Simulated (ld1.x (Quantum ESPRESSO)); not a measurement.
# Phosphorus: generating and testing a PAW potential

Task: generate the file, and judge it by its errors in other configurations, its logarithmic derivatives, its ghosts and its cutoff.

Method: ld1.x (Quantum ESPRESSO) 7.5, PBE, scalar-relativistic.

## 1. Starting point

Typed settings, in words:

* element: phosphorus (P, Z = 15)
* type: PAW
* frozen core: [He]
* valence charge: 13
* reference configuration: 2s2 2p6 3s2 3p2.5 (charge +0.5)
* partial waves: 2s (bound): rcut 0.70, rcutus 0.85 bohr; 3s (bound): rcut 0.70, rcutus 0.85 bohr; 2p (bound): rcut 0.70, rcutus 0.80 bohr; 3p (bound): rcut 0.70, rcutus 0.80 bohr
* local potential: all-electron potential smoothed inside 0.75 bohr (lloc = -1)
* core correction: Bessel-smoothed model core inside 0.40 bohr
* augmentation charge: BESSEL, radius 0.75 bohr

## 2. Generating the potential

Contents of P.in:

```
 &input
   title='P', zed=15., rel=1, dft='PBE', iswitch=3,
   config='[Ne] 3s2 3p2.5',
   nld=2, rlderiv=0.95, eminld=-15.0, emaxld=5.0, deld=0.04
 /
 &inputp
   pseudotype=3, lpaw=.true., tm=.true., lloc=-1, rcloc=0.75,
   nlcc=.true., new_core_ps=.true., rcore=0.40,
   which_augfun='BESSEL', rmatch_augfun=0.75,
   file_pseudopw='P.UPF', file_wfcaegen='ae.wfc', file_wfcncgen='nc.wfc', file_beta='beta', file_chi='chi', file_wfcusgen='us.wfc'
 /
4
2S  1  0   2.00   0.00  0.70  0.85  0.0
3S  2  0   2.00   0.00  0.70  0.85  0.0
2P  2  1   6.00   0.00  0.70  0.80  0.0
3P  3  1   2.50   0.00  0.70  0.80  0.0
 &test
   configts(1)='2s2 2p6 3s2 3p2.5'
 /
```

Command:

```bash
ld1.x < P.in > P.out
```

The output, P.out (without the banner and most projector matrices):

```text
     Program LD1 v.7.5
     --------------------------- All-electron run ----------------------------

     P
     scalar relativistic calculation

     atomic number is 15.00
     dft =PBE   lsd =0 sic =0 latt =0  beta=0.20 tr2=1.0E-14
     Exchange-correlation= PBE
                           (   1   4   3   4   0   0   0)
     mesh =1147 r(mesh) = 101.18493 a.u. xmin = -7.00 dx = 0.01250
     1 Ry =  13.60569312 eV, c = 137.03599908

     n l     nl                  e(Ry)          e(Ha)          e(eV)
     1 0     1S 1( 2.00)      -153.5575       -76.7788     -2089.2566
     2 0     2S 1( 2.00)       -13.1560        -6.5780      -178.9968
     2 1     2P 1( 6.00)        -9.5186        -4.7593      -129.5069
     3 0     3S 1( 2.00)        -1.3545        -0.6773       -18.4292
     3 1     3P 1( 2.50)        -0.7104        -0.3552        -9.6650

     final scf error:  7.6E-15 reached in  25 iterations

     Etot =    -683.528192 Ry,    -341.764096 Ha,   -9299.874818 eV

     Ekin =     685.688873 Ry,     342.844437 Ha,    9329.272385 eV
     Encl =   -1625.315002 Ry,    -812.657501 Ha,  -22113.537150 eV
     Eh   =     301.823912 Ry,     150.911956 Ha,    4106.523530 eV
     Exc  =     -45.725975 Ry,     -22.862988 Ha,    -622.133584 eV

     normalization and overlap integrals

     s(1S/1S) =  1.000000  <r> =   0.1036  <r2> =    0.0144  r(max) =   0.0675
     s(2S/2S) =  1.000000  <r> =   0.5196  <r2> =    0.3220  r(max) =   0.4187
     s(2P/2P) =  1.000000  <r> =   0.4852  <r2> =    0.2955  r(max) =   0.3559
     s(3S/3S) =  1.000000  <r> =   1.8589  <r2> =    4.0042  r(max) =   1.5557
     s(3P/3P) =  1.000000  <r> =   2.2422  <r2> =    5.9687  r(max) =   1.7851

     ------------------------ End of All-electron run ------------------------

     --------------------- Generating PAW atomic setup --------------------

      Generating local potential from pseudized AE potential:
      Matching radius rcloc =   0.7500

      Local pseudo, rcloc= 0.753 Estimated cut-off energy=    41.83 Ry

      Computing core charge for nlcc:

       r > 0.40 : true rho core
      Core charge pseudized with two Bessel functions
      Integrated core pseudo-charge :   0.11
      Wfc-us  2S rcutus= 0.854  Estimated cut-off energy=    72.03 Ry
      Wfc-us  3S rcutus= 0.854  Estimated cut-off energy=   149.39 Ry
      Wfc-us  2P rcutus= 0.792  Estimated cut-off energy=   130.48 Ry
      Wfc-us  3P rcutus= 0.792  Estimated cut-off energy=   246.55 Ry

     Required augmentation: BESSEL   radius:    0.750000
     Suggested rho cutoff for augmentation:  95.98 Ry

     Estimated PAW energy = -269.018021 Ryd

     The PAW screened D coefficients
     2.28135     2.64837     0.00000     0.00000
     2.64837     0.86263     0.00000     0.00000
     0.00000     0.00000    -8.42919    -1.70823
     0.00000     0.00000    -1.70823    -1.15801

     The PAW descreened D coefficients (US)
     0.77607    -0.50854     0.00000     0.00000
    -0.50854    -1.17330     0.00000     0.00000
     0.00000     0.00000    -0.28399    -1.54519
     0.00000     0.00000    -1.54519    -1.70979

     ------------------- End of pseudopotential generation -------------------

     [... the all-electron block is printed once more ...]


     Computing logarithmic derivative in   0.94954
     Computing logarithmic derivative in   0.94954
     Computing the partial wave expansion
     R is outside the sphere for l=    0 j= 0.00
     R is outside the sphere for l=    0 j= 0.00
     R is outside the sphere for l=    1 j= 0.00
     R is outside the sphere for l=    1 j= 0.00

     ---------------------- Testing the pseudopotential ----------------------

     P
     scalar relativistic calculation

     atomic number is 15.00   valence charge is 13.00
     dft = SLA  PW   PBX  PBC   lsd =0 sic =0 latt =0  beta=0.20 tr2=1.0E-14
     mesh =1147 r(mesh) = 101.18493 xmin = -7.00 dx = 0.01250

     n l     nl             e AE (Ry)        e PS (Ry)    De AE-PS (Ry)
     1 0     2S   1( 2.00)      -13.15603      -13.15566       -0.00036
     2 1     2P   1( 6.00)       -9.51858       -9.51818       -0.00041
     2 0     3S   1( 2.00)       -1.35452       -1.35449       -0.00003
     3 1     3P   1( 2.50)       -0.71036       -0.71032       -0.00004

     eps = 4.5E-15  iter =  6

     Etot =    -683.528192 Ry,    -341.764096 Ha,   -9299.874818 eV
     Etotps =  -269.017767 Ry,    -134.508883 Ha,   -3660.173182 eV

     Ekin =     257.653141 Ry,     128.826571 Ha,    3505.549573 eV
     Encl =    -651.187141 Ry,    -325.593571 Ha,   -8859.852408 eV
     Ehrt =     170.242853 Ry,      85.121426 Ha,    2316.272014 eV
     Ecxc =     -45.726620 Ry,     -22.863310 Ha,    -622.142361 eV
     (Ecc =      -0.206186 Ry,      -0.103093 Ha,      -2.805298 eV)

     ---------------------- End of pseudopotential test ----------------------
```

It took 1.4 s on 1 thread of Neoverse-V1, shared host. (Generation and the later configuration tests together.)

All-electron and pseudo partial waves u(r) = r·R(r), from the program's wave files:

```csv
r (bohr),2p AE,2p PS,3p AE,3p PS
0.042,0.1399,0.0221,-0.0370,-0.0168
0.085,0.4215,0.0887,-0.1108,-0.0660
0.128,0.7141,0.1937,-0.1857,-0.1392
0.170,0.9582,0.3246,-0.2451,-0.2222
0.212,1.1447,0.4727,-0.2860,-0.3036
0.255,1.2751,0.6298,-0.3082,-0.3725
0.298,1.3507,0.7798,-0.3121,-0.4166
0.340,1.3804,0.9088,-0.3008,-0.4303
0.382,1.3758,1.0123,-0.2774,-0.4142
0.425,1.3442,1.0860,-0.2436,-0.3708
0.467,1.2943,1.1243,-0.2032,-0.3088
0.510,1.2300,1.1301,-0.1566,-0.2338
0.552,1.1589,1.1069,-0.1074,-0.1572
0.595,1.0815,1.0595,-0.0550,-0.0817
0.638,1.0023,0.9956,-0.0015,-0.0129
0.680,0.9253,0.9244,0.0507,0.0473
0.722,0.8502,0.8504,0.1023,0.1018
0.765,0.7764,0.7764,0.1539,0.1539
0.807,0.7079,0.7079,0.2025,0.2025
0.850,0.6420,0.6420,0.2503,0.2503
0.892,0.5819,0.5819,0.2947,0.2947
0.935,0.5249,0.5249,0.3377,0.3377
0.977,0.4737,0.4737,0.3773,0.3773
1.020,0.4255,0.4255,0.4152,0.4152
1.062,0.3827,0.3827,0.4497,0.4497
1.105,0.3428,0.3428,0.4825,0.4825
```

## 3. Testing the new file in other configurations

Contents of P.test.in:

```
 &input
   title='P', zed=15., rel=1, dft='PBE', iswitch=2,
   config='[Ne] 3s2 3p2.5'
 /
 &test
   file_pseudo='P.UPF', nconf=8,
   configts(1)='2s2 2p6 3s2 3p2.5',
   configts(2)='2s2 2p6 3s2 3p3',
   configts(3)='2s2 2p6 3s2 3p2',
   configts(4)='2s2 2p6 3s2 3p1',
   configts(5)='2s2 2p6 3s0 3p5',
   configts(6)='2s2 2p6 3s2 3p0',
   configts(7)='2s2 2p6 3s1 3p4',
   configts(8)='2s2 2p6 3s2 3p3.3'
 /
```

Command:

```bash
ld1.x < P.test.in > P.test.out
```

P.test.out, the pseudopotential blocks:

```text
     ---------------------- Testing the pseudopotential ----------------------

     P
     scalar relativistic calculation

     atomic number is 15.00   valence charge is 13.00
     dft =SLA  PW   PBX  PBC   lsd =0 sic =0 latt =0  beta=0.20 tr2=1.0E-14
     mesh =1147 r(mesh) = 101.18493 xmin = -7.00 dx = 0.01250

     n l     nl             e AE (Ry)        e PS (Ry)    De AE-PS (Ry)
     1 0     2S   1( 2.00)      -13.15603      -13.15566       -0.00036
     2 1     2P   1( 6.00)       -9.51858       -9.51818       -0.00041
     2 0     3S   1( 2.00)       -1.35452       -1.35449       -0.00003
     3 1     3P   1( 2.50)       -0.71036       -0.71032       -0.00004

     eps = 4.5E-15  iter =  6

     Etot =    -683.528192 Ry,    -341.764096 Ha,   -9299.874819 eV
     Etotps =  -269.017767 Ry,    -134.508883 Ha,   -3660.173182 eV

     Ekin =     257.653141 Ry,     128.826571 Ha,    3505.549573 eV
     Encl =    -651.187141 Ry,    -325.593571 Ha,   -8859.852408 eV
     Ehrt =     170.242853 Ry,      85.121426 Ha,    2316.272014 eV
     Ecxc =     -45.726620 Ry,     -22.863310 Ha,    -622.142361 eV
     (Ecc =      -0.206186 Ry,      -0.103093 Ha,      -2.805298 eV)

     ---------------------- End of pseudopotential test ----------------------

     ---------------------- Testing the pseudopotential ----------------------

     P
     [...]
     n l     nl             e AE (Ry)        e PS (Ry)    De AE-PS (Ry)
     1 0     2S   1( 2.00)      -12.78814      -12.78778       -0.00036
     2 1     2P   1( 6.00)       -9.15012       -9.14971       -0.00041
     2 0     3S   1( 2.00)       -1.02672       -1.02670       -0.00002
     3 1     3P   1( 3.00)       -0.40475       -0.40472       -0.00003

     eps = 9.1E-15  iter =  7

     Etot =    -683.805637 Ry,    -341.902819 Ha,   -9303.649656 eV
     Etotps =  -269.295209 Ry,    -134.647605 Ha,   -3663.947979 eV
     dEtot_ae =      -0.277445 Ry
     dEtot_ps =      -0.277442 Ry,   Delta E=      -0.000003 Ry

     [...]
     ---------------------- End of pseudopotential test ----------------------

     ---------------------- Testing the pseudopotential ----------------------

     P
     [...]
     n l     nl             e AE (Ry)        e PS (Ry)    De AE-PS (Ry)
     1 0     2S   1( 2.00)      -13.56972      -13.56937       -0.00035
     2 1     2P   1( 6.00)       -9.93320       -9.93280       -0.00039
     2 0     3S   1( 2.00)       -1.71157       -1.71153       -0.00004
     3 1     3P   1( 2.00)       -1.04479       -1.04473       -0.00006

     eps = 6.9E-15  iter =  7

     Etot =    -683.090526 Ry,    -341.545263 Ha,   -9293.920070 eV
     Etotps =  -268.580100 Ry,    -134.290050 Ha,   -3654.218426 eV
     dEtot_ae =       0.437666 Ry
     dEtot_ps =       0.437666 Ry,   Delta E=      -0.000001 Ry

     [...]
     ---------------------- End of pseudopotential test ----------------------

     ---------------------- Testing the pseudopotential ----------------------

     P
     [...]
     n l     nl             e AE (Ry)        e PS (Ry)    De AE-PS (Ry)
     1 0     2S   1( 2.00)      -14.51792      -14.51767       -0.00025
     2 1     2P   1( 6.00)      -10.88440      -10.88410       -0.00030
     2 0     3S   1( 2.00)       -2.49572       -2.49568       -0.00004
     3 1     3P   1( 1.00)       -1.78418       -1.78411       -0.00007

     eps = 9.9E-15  iter =  9

     Etot =    -681.683247 Ry,    -340.841624 Ha,   -9274.773072 eV
     Etotps =  -267.172809 Ry,    -133.586404 Ha,   -3635.071250 eV
     dEtot_ae =       1.844944 Ry
     dEtot_ps =       1.844958 Ry,   Delta E=      -0.000014 Ry

     [...]
     ---------------------- End of pseudopotential test ----------------------

     ---------------------- Testing the pseudopotential ----------------------

     P
     [...]
     n l     nl             e AE (Ry)        e PS (Ry)    De AE-PS (Ry)
     1 0     2S   1( 2.00)      -13.00747      -13.00720       -0.00027
     2 1     2P   1( 6.00)       -9.36763       -9.36742       -0.00021
     2 0     3S   1( 0.00)       -1.12597       -1.12593       -0.00004
     3 1     3P   1( 5.00)       -0.48451       -0.48448       -0.00003

     eps = 8.5E-15  iter =  8

     Etot =    -682.541430 Ry,    -341.270715 Ha,   -9286.449244 eV
     Etotps =  -268.030978 Ry,    -134.015489 Ha,   -3646.747237 eV
     dEtot_ae =       0.986762 Ry
     dEtot_ps =       0.986789 Ry,   Delta E=      -0.000027 Ry

     [...]
     ---------------------- End of pseudopotential test ----------------------

     ---------------------- Testing the pseudopotential ----------------------

     P
     [...]
     n l     nl             e AE (Ry)        e PS (Ry)    De AE-PS (Ry)
     1 0     2S   1( 2.00)      -15.61064      -15.61065        0.00001
     2 1     2P   1( 6.00)      -11.98189      -11.98181       -0.00007
     2 0     3S   1( 2.00)       -3.35247       -3.35246       -0.00001
     3 1     3P   1( 0.00)       -2.59815       -2.59810       -0.00005

     eps = 9.9E-15  iter =  8

     Etot =    -679.497469 Ry,    -339.748735 Ha,   -9245.034047 eV
     Etotps =  -264.986983 Ry,    -132.493491 Ha,   -3605.331571 eV
     dEtot_ae =       4.030722 Ry
     dEtot_ps =       4.030784 Ry,   Delta E=      -0.000062 Ry

     [...]
     ---------------------- End of pseudopotential test ----------------------

     ---------------------- Testing the pseudopotential ----------------------

     P
     [...]
     n l     nl             e AE (Ry)        e PS (Ry)    De AE-PS (Ry)
     1 0     2S   1( 2.00)      -12.90101      -12.90073       -0.00028
     2 1     2P   1( 6.00)       -9.26213       -9.26186       -0.00027
     2 0     3S   1( 1.00)       -1.07856       -1.07853       -0.00003
     3 1     3P   1( 4.00)       -0.44625       -0.44622       -0.00003

     eps = 7.6E-15  iter =  9

     Etot =    -683.178392 Ry,    -341.589196 Ha,   -9295.115554 eV
     Etotps =  -268.667945 Ry,    -134.333973 Ha,   -3655.413613 eV
     dEtot_ae =       0.349799 Ry
     dEtot_ps =       0.349822 Ry,   Delta E=      -0.000022 Ry

     [...]
     ---------------------- End of pseudopotential test ----------------------

     ---------------------- Testing the pseudopotential ----------------------

     P
     [...]
     n l     nl             e AE (Ry)        e PS (Ry)    De AE-PS (Ry)
     1 0     2S   1( 2.00)      -12.59243      -12.59207       -0.00035
     2 1     2P   1( 6.00)       -8.95421       -8.95380       -0.00040
     2 0     3S   1( 2.00)       -0.84720       -0.84718       -0.00002
     3 1     3P   1( 3.30)       -0.23793       -0.23791       -0.00002

     eps = 3.1E-15  iter =  9

     Etot =    -683.901688 Ry,    -341.950844 Ha,   -9304.956491 eV
     Etotps =  -269.391260 Ry,    -134.695630 Ha,   -3665.254813 eV
     dEtot_ae =      -0.373496 Ry
     dEtot_ps =      -0.373493 Ry,   Delta E=      -0.000003 Ry

     [...]
     ---------------------- End of pseudopotential test ----------------------
```

Excitation and ionisation energies from 2s2 2p6 3s2 3p2.5, with the error of the potential.

| valence configuration | charge | ΔE all-electron (eV) | error AE − PS (meV) |
| --- | --- | --- | --- |
| 2s2 2p6 3s2 3p3 | 0 | -3.775 | 0.0 |
| 2s2 2p6 3s2 3p2 | +1 | 5.955 | 0.0 |
| 2s2 2p6 3s2 3p1 | +2 | 25.102 | -0.2 |
| 2s2 2p6 3s0 3p5 | 0 | 13.426 | -0.4 |
| 2s2 2p6 3s2 3p0 | +3 | 54.841 | -0.8 |
| 2s2 2p6 3s1 3p4 | 0 | 4.759 | -0.3 |
| 2s2 2p6 3s2 3p3.3 | -0.3 | -5.082 | 0.0 |

## 4. Logarithmic derivatives

Taken from the files of the generation run. The phase is arctan(r·u′/u) with u = r·R, unwrapped, with energies in Ry. A pole is an energy at which the radial function vanishes at the test radius. The pseudo phase is shifted by a multiple of π to meet the all-electron one at the reference energy. Levels narrower than the energy grid can be missing from the poles. Left out: s, where the overlap operator is not positive , so their phases aren't trusted. The last column is the largest difference on the grid between −1 and +1 Ry.

```tsv
channel	radius (bohr)	reference (Ry)	poles AE	poles PS	window around the reference with phases within 0.05 rad (Ry)	largest difference near zero (rad)
p	0.95	-0.71	-7.94	-7.94	the whole range	0.000
```

Phases (rad) along the scan:

```csv
E (Ry),p AE,p PS
-15.00,1.171,1.171
-14.04,1.122,1.122
-13.08,1.043,1.043
-12.12,0.890,0.890
-11.16,0.491,0.491
-10.20,-0.585,-0.585
-9.24,-1.289,-1.289
-8.28,-1.524,-1.524
-7.32,-1.635,-1.635
-6.36,-1.702,-1.702
-5.40,-1.752,-1.752
-4.44,-1.792,-1.792
-3.48,-1.828,-1.828
-2.52,-1.863,-1.863
-1.56,-1.900,-1.900
-0.60,-1.939,-1.939
0.36,-1.983,-1.983
1.32,-2.034,-2.034
2.28,-2.096,-2.096
3.24,-2.174,-2.175
4.20,-2.275,-2.276
```

## 5. Cutoff and ghost test in a Bessel basis

A separate test, outside the generator: the pseudo-atom's Hamiltonian at the reference potential is diagonalised in spherical Bessel functions j_l(qr) that vanish at 20 bohr, with q² up to the cutoff.

No cutoffs are read. The overlap operator is not positive in s (lowest eigenvalue -0.015), so the test is not defined there. The ghost test is not conclusive.

## 6. Results

```
                                                quantity                          value
                                                 cutoffs                 not determined
                                            bound ghosts                 not determined
                            largest test error (AE − PS)  -0.8 meV, for 2s2 2p6 3s2 3p0
largest phase difference near zero energy, channels read                      0.000 rad
         lowest eigenvalue of the overlap (Bessel basis)                     -0.015 (s)
```

**Reading.** The overlap operator is not positive definite in s, so a plane-wave run would break down once the basis is large enough. The worst unpolarised test, 2s2 2p6 3s2 3p0, is off by 0.8 meV on 54.8 eV; by total energies transferability rates as very good. No cutoffs are read. Ghosts could not be judged. Near zero energy the phases of the channels with partial waves that could be evaluated agree within 0.001 rad. These are tests on the free atom; a crystal test is still owed.
